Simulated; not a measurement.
# CH7BOSi: geometry optimisation

Aim: relax CH7BOSi at this level.

The runs use an electronic-structure code; RKS r2SCAN0-D4/def2-SVP.

### Step 1. The starting structure

SMILES `B[SiH2]CO`, 11 atoms, charge 0, spin multiplicity 1.

Atoms are counted from 1 here; the program's logs count them from 0.

Bond lengths: B1–Si2 2.013 Å, B1–H5 1.219 Å, B1–H6 1.218 Å, Si2–C3 1.911 Å, Si2–H7 1.508 Å, Si2–H8 1.515 Å, C3–O4 1.419 Å, C3–H9 1.121 Å, C3–H10 1.120 Å, O4–H11 0.975 Å. Angles: Si2–B1–H5 122.5°, Si2–B1–H6 120.7°, H5–B1–H6 116.8°, B1–Si2–C3 113.7°, B1–Si2–H7 112.7°, B1–Si2–H8 104.8°, C3–Si2–H7 109.8°, C3–Si2–H8 108.7°, H7–Si2–H8 106.7°, Si2–C3–O4 109.0°, Si2–C3–H9 107.5°, Si2–C3–H10 108.0°, O4–C3–H9 113.3°, O4–C3–H10 113.0°, H9–C3–H10 105.8°, C3–O4–H11 107.8°.

As a file:

```mol
CH7BOSi
  3D, bonds by distance, orders not assigned

 11 10  0  0  0  0  0  0  0  0999 V2000
   -0.9514    1.9333   -0.0821 B   0  0
   -0.3914    0.1617    0.6934 Si  0  0
    0.7216   -0.8681   -0.4691 C   0  0
    0.9881   -2.1224    0.1390 O   0  0
   -0.8887    2.1745   -1.2755 H   0  0
   -1.4239    2.8014    0.6297 H   0  0
    0.2687    0.3002    2.0422 H   0  0
   -1.6883   -0.5899    0.9173 H   0  0
    0.1902   -0.9568   -1.4518 H   0  0
    1.6495   -0.2751   -0.6760 H   0  0
    1.5910   -2.6159   -0.4464 H   0  0
  1  2  8  0
  1  5  8  0
  1  6  8  0
  2  3  8  0
  2  7  8  0
  2  8  8  0
  3  4  8  0
  3  9  8  0
  3 10  8  0
  4 11  8  0
M  END
```

### Step 2. Relaxation

File input.yaml:

```yaml
crystal:
  periodic: [false, false, false]
  atoms:
    - { symbol: B, position_ang: [-0.951352, 1.933323, -0.082146] }
    - { symbol: Si, position_ang: [-0.39144, 0.161663, 0.693374] }
    - { symbol: C, position_ang: [0.721613, -0.868091, -0.469107] }
    - { symbol: O, position_ang: [0.988067, -2.122369, 0.138961] }
    - { symbol: H, position_ang: [-0.888743, 2.174456, -1.275452] }
    - { symbol: H, position_ang: [-1.423948, 2.801353, 0.629676] }
    - { symbol: H, position_ang: [0.268671, 0.300201, 2.042242] }
    - { symbol: H, position_ang: [-1.688263, -0.589856, 0.917279] }
    - { symbol: H, position_ang: [0.190169, -0.956801, -1.451823] }
    - { symbol: H, position_ang: [1.649543, -0.275105, -0.676046] }
    - { symbol: H, position_ang: [1.590985, -2.615875, -0.446359] }
basis:
  gaussian: { orbitals: def2-SVP }
hamiltonian:
  xc: { name: r2SCAN0 }
  dispersion: d4
output:
  forces: true
relax:
  f_tol: 0.003
  max_steps: 120
```

The run is started by

```bash
$ dft run input.yaml --threads 1 --pin off --max-ram 2560MiB --backend cpu --events-out ev --progress --plain --runs-dir out
```

Output:

```text
Warning: RAYON_NUM_THREADS=1 ignored (pool sized by the plan → 1); use --threads N
The last accepted step is kept in <dir> (removed where the run ends without a failure and the disk answers)
Engine: dft, x86_64-unknown-linux-gnu
Functional definition: r2SCAN0
  parameter a = 0.25
  parameter k0 = 0.174
  parameter k1 = 0.065
  parameter a1 = 4.9479
  exchange = (1 - a)*r2scan_x(k0 = k0, k1 = k1, a1 = a1) + a*exact_x
  correlation = r2scan_c
1028 factors; integrals over basis functions are off by at most 4.9e-4 eV
mean field evaluation 1: about -11738.2093 eV, gradient 3.8e1 eV
mean field evaluation 2: about -11737.3939 eV, gradient 4.5e1 eV
mean field evaluation 4: about -11741.3307 eV, gradient 1.5e0 eV
mean field evaluation 8: about -11741.3534 eV, gradient 6.8e-2 eV
mean field evaluation 16: about -11741.3534 eV, gradient 3.0e-5 eV
mean field -11741.35343892 eV, -431.4867803051 hartree, gradient 3.0e-5 eV, S^2 0.000000; 0 other end points of the search recorded, 0 dependent functions left out
the calculation of the forces begins
reference -11741.35344770 eV, -431.4867806279 hartree; 20, 20 occupied and 75, 75 virtual orbitals, 1028 factors
relax step   1: F+E_penalty+E_count = -11741.40645664 eV  Δ(F+E_penalty+E_count) = +0.000e0 eV  max|allowed force component| = 8.327e-1 eV/Å  Δτ_max = 0.0000 Å  (25 SCF iters, accepted)
these checks for a lower state are left out or cut short: starts, cluster_reference, orbital_swaps, neighbouring_geometries, increment
1028 factors; integrals over basis functions are off by at most 4.6e-4 eV
mean field -11741.38512429 eV, -431.4879447209 hartree, gradient 8.4e-6 eV, S^2 0.000000; 0 other end points of the search recorded, 0 dependent functions left out
the calculation of the forces begins
reference -11741.38513304 eV, -431.4879450424 hartree; 20, 20 occupied and 75, 75 virtual orbitals, 1028 factors
relax step   2: F+E_penalty+E_count = -11741.43823416 eV  Δ(F+E_penalty+E_count) = -3.178e-2 eV  max|allowed force component| = 2.369e-1 eV/Å  Δτ_max = 0.0267 Å  (28 SCF iters, accepted)
these checks for a lower state are left out or cut short: starts, cluster_reference, orbital_swaps, neighbouring_geometries, increment
1028 factors; integrals over basis functions are off by at most 4.5e-4 eV
mean field -11741.38715980 eV, -431.4880195245 hartree, gradient 7.9e-6 eV, S^2 0.000000; 0 other end points of the search recorded, 0 dependent functions left out
the calculation of the forces begins
reference -11741.38716853 eV, -431.4880198454 hartree; 20, 20 occupied and 75, 75 virtual orbitals, 1028 factors
relax step   3: F+E_penalty+E_count = -11741.44028088 eV  Δ(F+E_penalty+E_count) = -2.047e-3 eV  max|allowed force component| = 1.157e-1 eV/Å  Δτ_max = 0.0172 Å  (29 SCF iters, accepted)
these checks for a lower state are left out or cut short: starts, cluster_reference, orbital_swaps, neighbouring_geometries, increment
1028 factors; integrals over basis functions are off by at most 4.5e-4 eV
mean field evaluation 32: about -11741.3702 eV, gradient 2.3e-3 eV
mean field -11741.38758881 eV, -431.4880352905 hartree, gradient 8.2e-6 eV, S^2 0.000000; 0 other end points of the search recorded, 0 dependent functions left out
the calculation of the forces begins
reference -11741.38759756 eV, -431.4880356118 hartree; 20, 20 occupied and 75, 75 virtual orbitals, 1028 factors
relax step   4: F+E_penalty+E_count = -11741.44071472 eV  Δ(F+E_penalty+E_count) = -4.338e-4 eV  max|allowed force component| = 9.833e-2 eV/Å  Δτ_max = 0.0168 Å  (29 SCF iters, accepted)
these checks for a lower state are left out or cut short: starts, cluster_reference, orbital_swaps, neighbouring_geometries, increment
1028 factors; integrals over basis functions are off by at most 4.5e-4 eV
mean field -11741.38818480 eV, -431.4880571927 hartree, gradient 2.0e-5 eV, S^2 0.000000; 0 other end points of the search recorded, 0 dependent functions left out
the calculation of the forces begins
reference -11741.38819354 eV, -431.4880575138 hartree; 20, 20 occupied and 75, 75 virtual orbitals, 1028 factors
relax step   5: F+E_penalty+E_count = -11741.44131925 eV  Δ(F+E_penalty+E_count) = -6.045e-4 eV  max|allowed force component| = 1.500e-2 eV/Å  Δτ_max = 0.0073 Å  (23 SCF iters, accepted)
these checks for a lower state are left out or cut short: starts, cluster_reference, orbital_swaps, neighbouring_geometries, increment
1028 factors; integrals over basis functions are off by at most 4.3e-4 eV
mean field -11741.38882036 eV, -431.4880805492 hartree, gradient 8.0e-6 eV, S^2 0.000000; 0 other end points of the search recorded, 0 dependent functions left out
the calculation of the forces begins
reference -11741.38882912 eV, -431.4880808709 hartree; 20, 20 occupied and 75, 75 virtual orbitals, 1028 factors
relax step   6: F+E_penalty+E_count = -11741.44196903 eV  Δ(F+E_penalty+E_count) = -6.498e-4 eV  max|allowed force component| = 1.729e-2 eV/Å  Δτ_max = 0.0544 Å  (28 SCF iters, accepted)
these checks for a lower state are left out or cut short: starts, cluster_reference, orbital_swaps, neighbouring_geometries, increment
1028 factors; integrals over basis functions are off by at most 4.1e-4 eV
mean field -11741.38905877 eV, -431.4880893104 hartree, gradient 8.9e-6 eV, S^2 0.000000; 0 other end points of the search recorded, 0 dependent functions left out
the calculation of the forces begins
reference -11741.38906756 eV, -431.4880896334 hartree; 20, 20 occupied and 75, 75 virtual orbitals, 1028 factors
relax step   7: F+E_penalty+E_count = -11741.44221762 eV  Δ(F+E_penalty+E_count) = -2.486e-4 eV  max|allowed force component| = 8.034e-2 eV/Å  Δτ_max = 0.0800 Å  (28 SCF iters, accepted)
these checks for a lower state are left out or cut short: starts, cluster_reference, orbital_swaps, neighbouring_geometries, increment
1028 factors; integrals over basis functions are off by at most 4.1e-4 eV
mean field -11741.38932574 eV, -431.4880991214 hartree, gradient 9.6e-6 eV, S^2 0.000000; 0 other end points of the search recorded, 0 dependent functions left out
the calculation of the forces begins
reference -11741.38933452 eV, -431.4880994442 hartree; 20, 20 occupied and 75, 75 virtual orbitals, 1028 factors
relax step   8: F+E_penalty+E_count = -11741.44247598 eV  Δ(F+E_penalty+E_count) = -2.584e-4 eV  max|allowed force component| = 4.063e-2 eV/Å  Δτ_max = 0.0129 Å  (23 SCF iters, accepted)
these checks for a lower state are left out or cut short: starts, cluster_reference, orbital_swaps, neighbouring_geometries, increment
1028 factors; integrals over basis functions are off by at most 3.9e-4 eV
mean field evaluation 64: about -11741.3694 eV, gradient 5.7e-1 eV
mean field -11741.38961612 eV, -431.4881097929 hartree, gradient 1.4e-5 eV, S^2 0.000000; 0 other end points of the search recorded, 0 dependent functions left out
the calculation of the forces begins
reference -11741.38962492 eV, -431.4881101159 hartree; 20, 20 occupied and 75, 75 virtual orbitals, 1028 factors
relax step   9: F+E_penalty+E_count = -11741.44274646 eV  Δ(F+E_penalty+E_count) = -2.705e-4 eV  max|allowed force component| = 5.844e-3 eV/Å  Δτ_max = 0.0285 Å  (24 SCF iters, accepted)
these checks for a lower state are left out or cut short: starts, cluster_reference, orbital_swaps, neighbouring_geometries, increment
1028 factors; integrals over basis functions are off by at most 3.7e-4 eV
mean field -11741.38979842 eV, -431.4881164921 hartree, gradient 7.7e-6 eV, S^2 0.000000; 0 other end points of the search recorded, 0 dependent functions left out
the calculation of the forces begins
reference -11741.38980723 eV, -431.4881168158 hartree; 20, 20 occupied and 75, 75 virtual orbitals, 1028 factors
relax step  10: F+E_penalty+E_count = -11741.44291484 eV  Δ(F+E_penalty+E_count) = -1.684e-4 eV  max|allowed force component| = 1.609e-2 eV/Å  Δτ_max = 0.0446 Å  (28 SCF iters, accepted)
these checks for a lower state are left out or cut short: starts, cluster_reference, orbital_swaps, neighbouring_geometries, increment
1028 factors; integrals over basis functions are off by at most 3.5e-4 eV
mean field -11741.38987347 eV, -431.4881192501 hartree, gradient 7.9e-6 eV, S^2 0.000000; 0 other end points of the search recorded, 0 dependent functions left out
the calculation of the forces begins
reference -11741.38988229 eV, -431.4881195743 hartree; 20, 20 occupied and 75, 75 virtual orbitals, 1028 factors
relax step  11: F+E_penalty+E_count = -11741.44298090 eV  Δ(F+E_penalty+E_count) = -6.606e-5 eV  max|allowed force component| = 3.154e-2 eV/Å  Δτ_max = 0.0498 Å  (28 SCF iters, accepted)
these checks for a lower state are left out or cut short: starts, cluster_reference, orbital_swaps, neighbouring_geometries, increment
1028 factors; integrals over basis functions are off by at most 3.4e-4 eV
mean field -11741.38990084 eV, -431.4881202560 hartree, gradient 1.3e-5 eV, S^2 0.000000; 0 other end points of the search recorded, 0 dependent functions left out
the calculation of the forces begins
reference -11741.38990966 eV, -431.4881205802 hartree; 20, 20 occupied and 75, 75 virtual orbitals, 1028 factors
relax step  12: F+E_penalty+E_count = -11741.44301426 eV  Δ(F+E_penalty+E_count) = -3.336e-5 eV  max|allowed force component| = 2.748e-2 eV/Å  Δτ_max = 0.0084 Å  (23 SCF iters, accepted)
these checks for a lower state are left out or cut short: starts, cluster_reference, orbital_swaps, neighbouring_geometries, increment
1028 factors; integrals over basis functions are off by at most 3.4e-4 eV
mean field -11741.38995771 eV, -431.4881223458 hartree, gradient 1.4e-5 eV, S^2 0.000000; 0 other end points of the search recorded, 0 dependent functions left out
the calculation of the forces begins
reference -11741.38996653 eV, -431.4881226700 hartree; 20, 20 occupied and 75, 75 virtual orbitals, 1028 factors
relax step  13: F+E_penalty+E_count = -11741.44307735 eV  Δ(F+E_penalty+E_count) = -6.309e-5 eV  max|allowed force component| = 9.262e-3 eV/Å  Δτ_max = 0.0078 Å  (23 SCF iters, accepted)
these checks for a lower state are left out or cut short: starts, cluster_reference, orbital_swaps, neighbouring_geometries, increment
1028 factors; integrals over basis functions are off by at most 3.4e-4 eV
mean field evaluation 96: about -11741.3721 eV, gradient 1.4e-1 eV
mean field -11741.38996833 eV, -431.4881227360 hartree, gradient 1.8e-5 eV, S^2 0.000000; 0 other end points of the search recorded, 0 dependent functions left out
the calculation of the forces begins
reference -11741.38997715 eV, -431.4881230602 hartree; 20, 20 occupied and 75, 75 virtual orbitals, 1028 factors
relax step  14: F+E_penalty+E_count = -11741.44309001 eV  Δ(F+E_penalty+E_count) = -1.266e-5 eV  max|allowed force component| = 1.288e-3 eV/Å  Δτ_max = 0.0061 Å  (22 SCF iters, accepted)
these checks for a lower state are left out or cut short: starts, cluster_reference, orbital_swaps, neighbouring_geometries, increment
1028 factors; integrals over basis functions are off by at most 3.3e-4 eV
mean field -11741.38998169 eV, -431.4881232273 hartree, gradient 9.2e-6 eV, S^2 0.000000; 0 other end points of the search recorded, 0 dependent functions left out
the calculation of the forces begins
reference -11741.38999052 eV, -431.4881235515 hartree; 20, 20 occupied and 75, 75 virtual orbitals, 1028 factors
relax step  15: F+E_penalty+E_count = -11741.44310630 eV  Δ(F+E_penalty+E_count) = -1.629e-5 eV  max|allowed force component| = 5.952e-3 eV/Å  Δτ_max = 0.0208 Å  (23 SCF iters, accepted)
these checks for a lower state are left out or cut short: starts, cluster_reference, orbital_swaps, neighbouring_geometries, increment
1028 factors; integrals over basis functions are off by at most 3.2e-4 eV
mean field -11741.38998586 eV, -431.4881233803 hartree, gradient 1.4e-5 eV, S^2 0.000000; 0 other end points of the search recorded, 0 dependent functions left out
the calculation of the forces begins
reference -11741.38999468 eV, -431.4881237045 hartree; 20, 20 occupied and 75, 75 virtual orbitals, 1028 factors
relax step  16: F+E_penalty+E_count = -11741.44311113 eV  Δ(F+E_penalty+E_count) = -4.828e-6 eV  max|allowed force component| = 5.934e-3 eV/Å  Δτ_max = 0.0098 Å  (22 SCF iters, accepted)
these checks for a lower state are left out or cut short: starts, cluster_reference, orbital_swaps, neighbouring_geometries, increment
1028 factors; integrals over basis functions are off by at most 3.2e-4 eV
mean field -11741.38998968 eV, -431.4881235207 hartree, gradient 1.0e-5 eV, S^2 0.000000; 0 other end points of the search recorded, 0 dependent functions left out
the calculation of the forces begins
reference -11741.38999850 eV, -431.4881238449 hartree; 20, 20 occupied and 75, 75 virtual orbitals, 1028 factors
relax step  17: F+E_penalty+E_count = -11741.44311424 eV  Δ(F+E_penalty+E_count) = -3.106e-6 eV  max|allowed force component| = 2.824e-3 eV/Å  Δτ_max = 0.0079 Å  (22 SCF iters, accepted)
these checks for a lower state are left out or cut short: starts, cluster_reference, orbital_swaps, neighbouring_geometries, increment
1028 factors; integrals over basis functions are off by at most 3.1e-4 eV
mean field -11741.38999204 eV, -431.4881236075 hartree, gradient 1.9e-5 eV, S^2 0.000000; 0 other end points of the search recorded, 0 dependent functions left out
the calculation of the forces begins
reference -11741.39000086 eV, -431.4881239317 hartree; 20, 20 occupied and 75, 75 virtual orbitals, 1028 factors
relax step  18: F+E_penalty+E_count = -11741.44311321 eV  Δ(F+E_penalty+E_count) = +1.030e-6 eV  max|allowed force component| = 4.554e-3 eV/Å  Δτ_max = 0.0099 Å  (22 SCF iters, rejected (line search))
these checks for a lower state are left out or cut short: starts, cluster_reference, orbital_swaps, neighbouring_geometries, increment
1028 factors; integrals over basis functions are off by at most 3.1e-4 eV
mean field evaluation 128: about -11741.3900 eV, gradient 1.1e-4 eV
mean field -11741.38999292 eV, -431.4881236397 hartree, gradient 9.9e-6 eV, S^2 0.000000; 0 other end points of the search recorded, 0 dependent functions left out
the calculation of the forces begins
reference -11741.39000174 eV, -431.4881239639 hartree; 20, 20 occupied and 75, 75 virtual orbitals, 1028 factors
relax step  19: F+E_penalty+E_count = -11741.44311513 eV  Δ(F+E_penalty+E_count) = -8.897e-7 eV  max|allowed force component| = 3.741e-3 eV/Å  Δτ_max = 0.0048 Å  (23 SCF iters, accepted)
these checks for a lower state are left out or cut short: starts, cluster_reference, orbital_swaps, neighbouring_geometries, increment
1028 factors; integrals over basis functions are off by at most 3.1e-4 eV
mean field -11741.38999329 eV, -431.4881236534 hartree, gradient 1.0e-5 eV, S^2 0.000000; 0 other end points of the search recorded, 0 dependent functions left out
the calculation of the forces begins
reference -11741.39000211 eV, -431.4881239775 hartree; 20, 20 occupied and 75, 75 virtual orbitals, 1028 factors
relax step  20: F+E_penalty+E_count = -11741.44311511 eV  Δ(F+E_penalty+E_count) = +1.661e-8 eV  max|allowed force component| = 3.224e-3 eV/Å  Δτ_max = 0.0049 Å  (22 SCF iters, rejected (line search))
these checks for a lower state are left out or cut short: starts, cluster_reference, orbital_swaps, neighbouring_geometries, increment
1028 factors; integrals over basis functions are off by at most 3.1e-4 eV
mean field -11741.38999386 eV, -431.4881236744 hartree, gradient 6.4e-5 eV, S^2 0.000000; 0 other end points of the search recorded, 0 dependent functions left out
the calculation of the forces begins
reference -11741.39000268 eV, -431.4881239986 hartree; 20, 20 occupied and 75, 75 virtual orbitals, 1028 factors
relax step  21: F+E_penalty+E_count = -11741.44311639 eV  Δ(F+E_penalty+E_count) = -1.259e-6 eV  max|allowed force component| = 5.330e-4 eV/Å  Δτ_max = 0.0011 Å  (18 SCF iters, accepted)
1028 factors; integrals over basis functions are off by at most 3.1e-4 eV
mean field -11741.38999386 eV, -431.4881236744 hartree, gradient 6.4e-5 eV, S^2 0.000000; 1 other end points of the search recorded, 0 dependent functions left out
the calculation of the forces begins
reference -11741.39000268 eV, -431.4881239986 hartree; 20, 20 occupied and 75, 75 virtual orbitals, 1028 factors
Total energy: -11741.44312521 eV, -431.4900762153 hartree
Atom 0 at    -0.940654     1.929050    -0.084296 Å, force    -0.000187     0.000533    -0.000408 eV/Å
Atom 1 at    -0.406896     0.146328     0.684299 Å, force    -0.000269    -0.000055     0.000308 eV/Å
Atom 2 at     0.685222    -0.873120    -0.477980 Å, force     0.000103     0.000063    -0.000442 eV/Å
Atom 3 at     1.003576    -2.092017     0.144247 Å, force     0.000150    -0.000160    -0.000122 eV/Å
Atom 4 at    -0.599269     2.310707    -1.174862 Å, force    -0.000071    -0.000224     0.000456 eV/Å
Atom 5 at    -1.636819     2.672117     0.558225 Å, force     0.000175    -0.000190    -0.000088 eV/Å
Atom 6 at     0.321411     0.374166     1.968277 Å, force     0.000066    -0.000028     0.000039 eV/Å
Atom 7 at    -1.642297    -0.629941     1.003894 Å, force     0.000137     0.000058    -0.000022 eV/Å
Atom 8 at     0.141914    -1.013799    -1.430830 Å, force     0.000180     0.000024     0.000016 eV/Å
Atom 9 at     1.583221    -0.276283    -0.723483 Å, force    -0.000121     0.000069    -0.000028 eV/Å
Atom 10 at     1.555893    -2.604309    -0.446892 Å, force    -0.000162    -0.000090     0.000291 eV/Å
Dipole moment:     0.162073     0.048966    -0.381219 e Å
```

It took 2.5 min on 1 thread of Intel Xeon Platinum 8259CL at 2.50GHz (Skylake/Cascade Lake), shared host; peak memory 0.22 GiB.

The steps of the relaxation:

```
step  energy from step 1 (eV)  largest force component (eV/Å)
   1                   0.0000                          0.8327
   2                  -0.0318                          0.2369
   3                  -0.0338                          0.1157
   4                  -0.0343                          0.0983
   5                  -0.0349                          0.0150
   6                  -0.0355                          0.0173
   7                  -0.0358                          0.0803
   8                  -0.0360                          0.0406
   9                  -0.0363                          0.0058
  10                  -0.0365                          0.0161
  11                  -0.0365                          0.0315
  12                  -0.0366                          0.0275
  13                  -0.0366                          0.0093
  14                  -0.0366                          0.0013
  15                  -0.0366                          0.0060
  16                  -0.0367                          0.0059
  17                  -0.0367                          0.0028
  18                  -0.0367                          0.0046
  19                  -0.0367                          0.0037
  20                  -0.0367                          0.0032
  21                  -0.0367                          0.0005
```

Bond lengths before and after, largest changes first:

```
  bond  before (Å)  after (Å)  change (Å)
Si2–H8       1.515      1.494      -0.022
Si2–C3       1.911      1.893      -0.018
O4–H11       0.975      0.958      -0.017
 C3–H9       1.121      1.106      -0.015
C3–H10       1.120      1.106      -0.015
Si2–H7       1.508      1.494      -0.014
 B1–H5       1.219      1.205      -0.014
 C3–O4       1.419      1.405      -0.014
```

### Step 3. Outcome

| quantity | value |
| --- | --- |
| energy gained | 0.0367 eV |
| root mean square move | 0.142 Å |
| dipole moment | 2.00 D |

In words: Bond lengths: B1–Si2 2.013 Å, B1–H5 1.205 Å, B1–H6 1.204 Å, Si2–C3 1.893 Å, Si2–H7 1.494 Å, Si2–H8 1.494 Å, C3–O4 1.405 Å, C3–H9 1.106 Å, C3–H10 1.106 Å, O4–H11 0.958 Å. Angles: Si2–B1–H5 123.4°, Si2–B1–H6 119.7°, H5–B1–H6 116.8°, B1–Si2–C3 113.3°, B1–Si2–H7 108.8°, B1–Si2–H8 108.8°, C3–Si2–H7 109.2°, C3–Si2–H8 109.2°, H7–Si2–H8 107.4°, Si2–C3–O4 109.0°, Si2–C3–H9 108.3°, Si2–C3–H10 108.3°, O4–C3–H9 112.5°, O4–C3–H10 112.5°, H9–C3–H10 106.0°, C3–O4–H11 108.7°. No frequencies were computed here.
